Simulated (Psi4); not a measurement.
# wB97X/STO-3G (dipole perturbation λ (added as +λ·μ, a field of −λ) (0.01, 0, 0) a.u.) run of GeTe (SMILES [Ge][Te])

What is the electrostatic solvation energy at fixed shape (ddPCM, carbon tetrachloride) of GeTe at wB97X/STO-3G (dipole perturbation λ (added as +λ·μ, a field of −λ) (0.01, 0, 0) a.u.)? 

The calculation is run with Psi4 1.11.

5 further runs of the same task are left out: 2 that didn't finish, 3 set aside as unsound or not needed.

### 1 Starting point

GeTe: 2 atoms, total charge 0, spin state singlet. SMILES: `[Ge][Te]`. The bond length is the measured one.

Bond lengths: Ge1–Te2 2.340 Å.

### 2 The energy in a field at wB97X/STO-3G (dipole perturbation λ (added as +λ·μ, a field of −λ) (0.01, 0, 0) a.u.)

run.py

```python
import psi4

psi4.set_memory(1600000000)
psi4.set_num_threads(1)
psi4.core.set_output_file('psi4.out', False)

molecule = psi4.geometry("""
0 1
Ge     0.00000000     0.00000000     0.00000000
Te     0.00000000     0.00000000     4.42227094
units bohr
symmetry c1
no_reorient
no_com
""")

psi4.set_options(dict(basis='STO-3G', perturb_h=True, perturb_with='dipole', perturb_dipole=[0.01, 0.0, 0.0], scf_type='pk'))

result = psi4.energy("WB97X")
print('E =', round(result, 9))
for k, v in sorted(psi4.core.scalar_variables().items()):
    print(f'{k:45s} {v:18.10f}')
```

Run with:

```sh
$ python run.py
```

psi4.out:

```text
[...]
  Running in c1 symmetry.
[...]
  Nuclear repulsion =  376.277261745522992
[...]
  Multiplicity = 1
[...]
  Nalpha       = 42
  Nbeta        = 42
[...]
    Number of basis functions: 45
[...]
   @RKS iter   1: -8602.18619355932788   -3.40141e+00   1.39961e-02 ADIIS/DIIS
[...]
   @RKS iter  10: -8602.49639747753463   -2.93494e-08   8.94250e-07 DIIS
[...]
    Orbital Energies [Eh]
    ---------------------
    Doubly Occupied:
       1A   -1107.183759     2A   -393.882624     3A   -164.345441
       4A   -156.696995     5A   -156.696572     6A   -156.696572
       7A    -47.942356     8A    -43.595996     9A    -43.595261
      10A    -43.595235    11A    -31.381488    12A    -28.697071
      13A    -28.695394    14A    -28.695394    15A    -20.312262
      16A    -20.311864    17A    -20.311864    18A    -20.311024
      19A    -20.311023    20A     -5.581978    21A     -5.201484
      22A     -4.009623    23A     -4.002637    24A     -4.002632
      25A     -3.811597    26A     -3.811481    27A     -3.810611
      28A     -1.292372    29A     -1.285527    30A     -1.285526
      31A     -1.280449    32A     -1.280449    33A     -0.628375
      34A     -0.410262    35A     -0.282502    36A     -0.273930
[...]
  @RKS Final Energy: -8602.49639747753463
   => Energetics <=
    Nuclear Repulsion Energy =            376.2772617455229920
    One-Electron Energy =              -12666.4607677738767961
    Two-Electron Energy =                3888.5042404602786519
    DFT Exchange-Correlation Energy =    -200.8171319094579985
    Empirical Dispersion Energy =           0.0000000000000000
    VV10 Nonlocal Energy =                  0.0000000000000000
    Total Energy =                      -8602.4963974775328097
[...]
 Multipole Moments:
 ------------------------------------------------------------------------------------
     Multipole            Electronic (a.u.)      Nuclear  (a.u.)        Total (a.u.)
 ------------------------------------------------------------------------------------
 L = 1.  Multiply by 2.5417464519 to convert [e a0] to [Debye]
 Dipole X            :         -0.1635140            0.0000000           -0.1635140
 Dipole Y            :         -0.0000000            0.0000000           -0.0000000
 Dipole Z            :       -230.9549612          229.9580889           -0.9968723
 Magnitude           :                                                    1.0101936
[...]
```

The script printed:

```text
E = -8602.496397478
CURRENT ENERGY                                  -8602.4963974775
CURRENT REFERENCE ENERGY                        -8602.4963974775
DD SOLVATION ENERGY                                 0.0000000000
DFT FUNCTIONAL TOTAL ENERGY                     -8602.4963974775
DFT TOTAL ENERGY                                -8602.4963974775
DFT VV10 ENERGY                                     0.0000000000
DFT XC ENERGY                                    -200.8171319095
GRID ELECTRONS ALPHA                               41.9999927945
GRID ELECTRONS BETA                                41.9999927945
GRID ELECTRONS TOTAL                               83.9999855890
NUCLEAR REPULSION ENERGY                          376.2772617455
ONE-ELECTRON ENERGY                            -12666.4607677739
PCM POLARIZATION ENERGY                             0.0000000000
PE ENERGY                                           0.0000000000
SCF ITERATION ENERGY                            -8602.4963974775
SCF ITERATIONS                                     10.0000000000
SCF TOTAL ENERGY                                -8602.4963974775
TWO-ELECTRON ENERGY                              3888.5042404603
XC GRID RADIAL POINTS                              75.0000000000
XC GRID SPHERICAL POINTS                          302.0000000000
XC GRID TOTAL POINTS                            37846.0000000000
```

Wall time 2.4 s (1 thread of Intel Xeon Platinum 8488C (Sapphire Rapids), shared host); peak memory 0.24 GiB.

### 3 The energy in a field at wB97X/STO-3G (ddPCM carbon tetrachloride, dipole perturbation λ (added as +λ·μ, a field of −λ) (0.01, 0, 0) a.u.)

gete.in

```
memory 1.6 GB

molecule molecule1 {
  0 1
  Ge     0.000000     0.000000     0.000000
  Te     0.000000     0.000000     2.340165
  symmetry c1
  no_reorient
  no_com
}

set {
  basis STO-3G
  perturb_h true
  perturb_with dipole
  perturb_dipole [0.01, 0.0, 0.0]
  scf_type pk
  ddx true
  ddx_model pcm
  ddx_solvent carbontetrachloride
  ddx_radii_set uff
}

e, wfn = energy('wb97x', return_wfn=True)
```

Run with:

```sh
$ psi4 -n 1 gete.in gete.out
```

gete.out:

```text
[...]
  Running in c1 symmetry.
[...]
  Nuclear repulsion =  376.277261883192011
[...]
  Multiplicity = 1
[...]
  Nalpha       = 42
  Nbeta        = 42
[...]
    Number of basis functions: 45
[...]
   @RKS iter   1: -8602.20318824902824   -3.41839e+00   1.32265e-02 ADIIS/DIIS
[...]
   @RKS iter  10: -8602.49873945404397   -1.56542e-08   6.48708e-07 DIIS
[...]
    Orbital Energies [Eh]
    ---------------------
    Doubly Occupied:
       1A   -1107.175641     2A   -393.879624     3A   -164.337499
       4A   -156.689059     5A   -156.688617     6A   -156.688616
       7A    -47.939040     8A    -43.592622     9A    -43.592009
      10A    -43.591977    11A    -31.373762    12A    -28.689400
      13A    -28.687646    14A    -28.687645    15A    -20.304557
      16A    -20.304141    17A    -20.304141    18A    -20.303248
      19A    -20.303247    20A     -5.578949    21A     -5.194280
      22A     -4.002720    23A     -3.995356    24A     -3.995346
      25A     -3.808637    26A     -3.808534    27A     -3.807400
      28A     -1.285377    29A     -1.278430    30A     -1.278427
      31A     -1.273093    32A     -1.273092    33A     -0.622712
      34A     -0.406414    35A     -0.279740    36A     -0.270822
[...]
  @RKS Final Energy: -8602.49873945404397
   => Energetics <=
    Nuclear Repulsion Energy =            376.2772618831920113
    One-Electron Energy =              -12666.6270374580872158
    Two-Electron Energy =                3888.6748375654210577
    DFT Exchange-Correlation Energy =    -200.8212043028502478
    Empirical Dispersion Energy =           0.0000000000000000
    VV10 Nonlocal Energy =                  0.0000000000000000
    DD Solvation Energy =                 -0.0025971417172487
    Total Energy =                      -8602.4987394540439709
[...]
 Multipole Moments:
 ------------------------------------------------------------------------------------
     Multipole            Electronic (a.u.)      Nuclear  (a.u.)        Total (a.u.)
 ------------------------------------------------------------------------------------
 L = 1.  Multiply by 2.5417464519 to convert [e a0] to [Debye]
 Dipole X            :         -0.1728861            0.0000000           -0.1728861
 Dipole Y            :          0.0000000            0.0000000            0.0000000
 Dipole Z            :       -231.1187479          229.9580888           -1.1606591
 Magnitude           :                                                    1.1734646
[...]
```

Run time: 3.6 s. Hardware: 1 thread of Intel Xeon Platinum 8488C (Sapphire Rapids), shared host; peak memory 0.25 GiB.

### 4 Outcome

At wB97X/STO-3G (dipole perturbation λ (added as +λ·μ, a field of −λ) (0.01, 0, 0) a.u.):

```
                                               quantity           value
                                gas phase: total energy  -8602.49640 Eh
                               gas phase: dipole moment          2.57 D
                               gas phase: HOMO–LUMO gap         8.97 eV
              ddPCM, carbon tetrachloride: total energy  -8602.49874 Eh
             ddPCM, carbon tetrachloride: dipole moment          2.98 D
             ddPCM, carbon tetrachloride: HOMO–LUMO gap         9.02 eV
ddPCM, carbon tetrachloride: solvent term in the energy     -6.8 kJ/mol
       energy change from gas to solvent at fixed shape       -0.064 eV
```

What this shows: The solvent model (ddPCM, carbon tetrachloride) lowers the energy by 0.06 eV (−6.1 kJ/mol) at the same shape. It holds the electrostatic part alone, without cavity or dispersion terms. Relativity is left out (gas phase) although the molecule holds a heavy atom. Relativity is left out (ddPCM, carbon tetrachloride) although the molecule holds a heavy atom.
